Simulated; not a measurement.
# SnNH₃ + H₂: a complex and its separated parts

Aim: how far the complex at one end of a reaction step lies below its separated, relaxed parts, level by level.

Computed with an electronic-structure code, Gaussian basis. Level: PBE0-D4/def2-TZVP structures, single points in def2-TZVPP, no counterpoise correction.

Levels: SPW92, PBE-D4, BLYP-D4, r2SCAN-D4, B97M-V, PBE0-D4, B3LYP-D4, r2SCAN0-D4, BHLYP-D4, CAM-B3LYP-D4, wB97X-V, wB97M-V, B2PLYP, PBE-QIDH, RPA on PBE, Hartree-Fock, MP2, CCSD, CCSD(T).

Cores are frozen in the correlated methods. Filled d shells of the heavier atoms are correlated. Core potentials replace the inner electrons past krypton, and spin-orbit coupling is left out. B3LYP uses VWN-RPA correlation. B2PLYP carries no dispersion term here.

51 further runs of the same task are left out: 1 that didn't finish, 50 set aside as unsound or not needed.

## 1. The system as given

The complex: 7 atoms, charge 0, spin multiplicity 1.

Atoms are counted from 1 here; the program's logs count them from 0.

Bond lengths: Sn1–N2 2.011 Å, Sn1–H5 1.781 Å, N2–H6 1.008 Å, N2–H7 1.008 Å, H3–H4 0.749 Å. Angles: N2–Sn1–H5 91.5°, Sn1–N2–H6 123.3°, Sn1–N2–H7 125.1°, H6–N2–H7 111.6°.

Geometry (Å):

```
Sn   -0.1147   -0.6207    1.1876
N     0.9433   -1.0297   -0.4736
H    -1.6574    1.7015   -0.0293
H    -2.2497    1.2490   -0.1041
H     0.6316    0.9906    1.3237
H     0.8551   -1.8920   -0.9874
H     1.5918   -0.3988   -0.9170
```

Its parts: SnNH₃ holds atoms 1, 2, 5, 6, 7; H₂ holds atoms 3, 4. Each part counts its atoms afresh in its own runs.

## 2. Relaxing SnNH₃ alone

relax-a/in.yaml

```yaml
crystal:
  periodic: [false, false, false]
  atoms:
    - {symbol: Sn, position_ang: [-0.114665, -0.620663, 1.187595]}
    - {symbol: N, position_ang: [0.943300, -1.029664, -0.473562]}
    - {symbol: H, position_ang: [0.631579, 0.990640, 1.323701]}
    - {symbol: H, position_ang: [0.855058, -1.892009, -0.987354]}
    - {symbol: H, position_ang: [1.591818, -0.398834, -0.917004]}
basis:
  gaussian: {orbitals: def2-TZVP}
hamiltonian: {xc: pbe0, dispersion: d4}
relax: {f_tol: 0.005, max_steps: 200}
```

Run with:

```console
$ dft run in.yaml --threads 2 --pin off --events-out ev --progress --plain --max-ram 4352MiB
```

Further steps of the session: Relaxing H₂ alone; SPW92/def2-TZVPP; PBE-D4/def2-TZVPP; BLYP-D4/def2-TZVPP; r2SCAN-D4/def2-TZVPP; B97M-V/def2-TZVPP; PBE0-D4/def2-TZVPP; B3LYP-D4/def2-TZVPP; r2SCAN0-D4/def2-TZVPP; BHLYP-D4/def2-TZVPP; CAM-B3LYP-D4/def2-TZVPP; wB97X-V/def2-TZVPP; wB97M-V/def2-TZVPP; B2PLYP/def2-TZVPP; PBE-QIDH/def2-TZVPP; RPA on PBE/def2-TZVPP; CCSD(T)/def2-TZVPP; Vibrations of SnNH₃; Vibrations of H₂.

What does the calculation give? Wanted: complex less parts, CCSD(T)/def2-TZVPP; with zero-point energy; largest T1 diagnostic.

**Answer**, as computed:

| quantity | value |
| --- | --- |
| complex less parts, CCSD(T)/def2-TZVPP | -0.0220 eV |
| with zero-point energy | +0.0299 eV |
| largest T1 diagnostic | 0.018 |

**Reading.** At CCSD(T) the complex lies 0.0220 eV below its parts. PBE-QIDH is the best functional here (-0.0053 eV from CCSD(T)); SPW92 is the worst (-0.0794 eV). By rung, the mean size of the error is: LDA 0.0794, GGA 0.0183, meta-GGA 0.0121, hybrid 0.0189, range-separated hybrid 0.0176, double hybrid 0.0111 eV. PBE-D4 gives a relative energy 0.0299 eV too low, an error of 136 % of the reference. No counterpoise was applied, and triple zeta lacks some correlation, so the CCSD(T) reference has a basis error of its own, and close matches with it are partly luck.

Time and hardware: 113 of the runs behind this (inputs of 2 to 7 atoms) needed 0.1 s to 1.9 min of wall time each (median 2.3 s), on 2 threads of Intel Xeon Platinum 8259CL. Of these: BLYP-D4/def2-TZVPP (5 runs, 2 to 7 atoms), 0.15 to 1.8 s each; PBE0-D4/def2-TZVPP (5 runs, 2 to 7 atoms), 0.15 to 2.5 s each; r2SCAN-D4/def2-TZVPP (5 runs, 2 to 7 atoms), 0.4 to 3.8 s each; PBE0-D4/def2-TZVP relaxation (2 runs, 2 to 5 atoms), 0.3 to 8.5 s each; wB97X-V/def2-TZVPP (5 runs, 2 to 7 atoms), 0.25 to 7 s each; PBE0-D4/def2-TZVP (2 runs, 7 atoms), 55 s to 1.9 min each. The times give a sense of scale, and aren't a controlled comparison. The hosts were shared with other jobs. The program was a development build.
